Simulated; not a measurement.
A first try at a ladder of basis sets of ClGeH3Se, SMILES [Cl][GeH2][SeH], using the program through its Python package.

`basis_clgeh3se.py`:
```python
"""How the energy of ClGeH3Se converges with the basis."""

import dft as az


def main() -> None:
    geometry_ang = [
        ("Cl", (-2.3321, 0.6934, -0.3665)),
        ("Ge", (-0.3483, -0.0012, -0.4007)),
        ("Se", (0.577, 0.2701, 1.7234)),
        ("H", (-0.2676, -1.4898, -0.7857)),
        ("H", (0.4859, 0.7935, -1.4557)),
        ("H", (1.9272, -0.33, 1.239)),
    ]
    mol = az.Crystal.molecule()
    for symbol, xyz in geometry_ang:
        mol = mol.atom(symbol, xyz)

    calc = (
        mol.calculation()
        .functional("b3lyp")
        .hubbard("Cl", "p", u_eff=4.0)  # on-site correction of the localised shell
    )

    energies = {}
    for basis in ["def2-SVP", "def2-SVPD", "def2-TZVP", "def2-TZVPP"]:
        summary = calc.basis(gaussian=basis).run(threads=1).report
        size = summary["n_frozen"] + summary["n_occupied"][0] + summary["n_virtual"][0]
        energies[basis] = (summary["reference_energy_ev"] / 27.211386246, summary["free_energy_ev"] / 27.211386246)
        print(f"{basis:14s} {size:4d} orbitals  reference {energies[basis][0]:14.6f} Ha  total {energies[basis][1]:14.6f} Ha")

    last = energies["def2-TZVPP"][1]
    for basis, (_, total) in energies.items():
        print(f"{basis:14s} lies {27.211386 * (total - last):9.4f} eV above def2-TZVPP")


if __name__ == "__main__":
    main()
```

```console
$ python basis_clgeh3se.py
Traceback (most recent call last):
  File "basis_clgeh3se.py", line 38, in <module>
    main()
    ~~~~^^
  File "basis_clgeh3se.py", line 27, in main
    summary = calc.basis(gaussian=basis).run(threads=1).report
              ~~~~~~~~~~~~~~~~~~~~~~~~~~~~~~^^^^^^^^^^^
  ...
dft.RefusalError: invalid value for `basis.gaussian`: such a run doesn't read hamiltonian.hubbard; remove what it names
```
(Library frames cut from the traceback.)

Why does it end like this?

The fault: a Hubbard U isn't read in a Gaussian basis. The correction:

```diff
--- before
+++ after
@@ -18,7 +18,3 @@
 
-    calc = (
-        mol.calculation()
-        .functional("b3lyp")
-        .hubbard("Cl", "p", u_eff=4.0)  # on-site correction of the localised shell
-    )
+    calc = mol.calculation().functional("b3lyp")
```

After the fix:

Output of `python basis_clgeh3se.py`:
```text
def2-SVP         97 orbitals  reference   -4940.008172 Ha  total   -4940.008172 Ha
def2-SVPD       130 orbitals  reference   -4940.021374 Ha  total   -4940.021374 Ha
def2-TZVP       151 orbitals  reference   -4940.730869 Ha  total   -4940.730869 Ha
def2-TZVPP      180 orbitals  reference   -4940.731920 Ha  total   -4940.731920 Ha
def2-SVP       lies   19.6942 eV above def2-TZVPP
def2-SVPD      lies   19.3349 eV above def2-TZVPP
def2-TZVP      lies    0.0286 eV above def2-TZVPP
def2-TZVPP     lies    0.0000 eV above def2-TZVPP
```

The drop along the ladder measures the basis error, and is no property of the molecule. The geometry is a force-field or estimated start, not a minimum of this method, and the last set is no limit. Much of the fall in a total is atomic energy, which cancels in bond and reaction energies. b3lyp holds the VWN-RPA fit, as in Gaussian; the form of ORCA and Turbomole is b3lyp5. Wall time of the script: 23 s on 1 thread of Arm Neoverse V1 (shared host), peak memory 0.48 GiB.
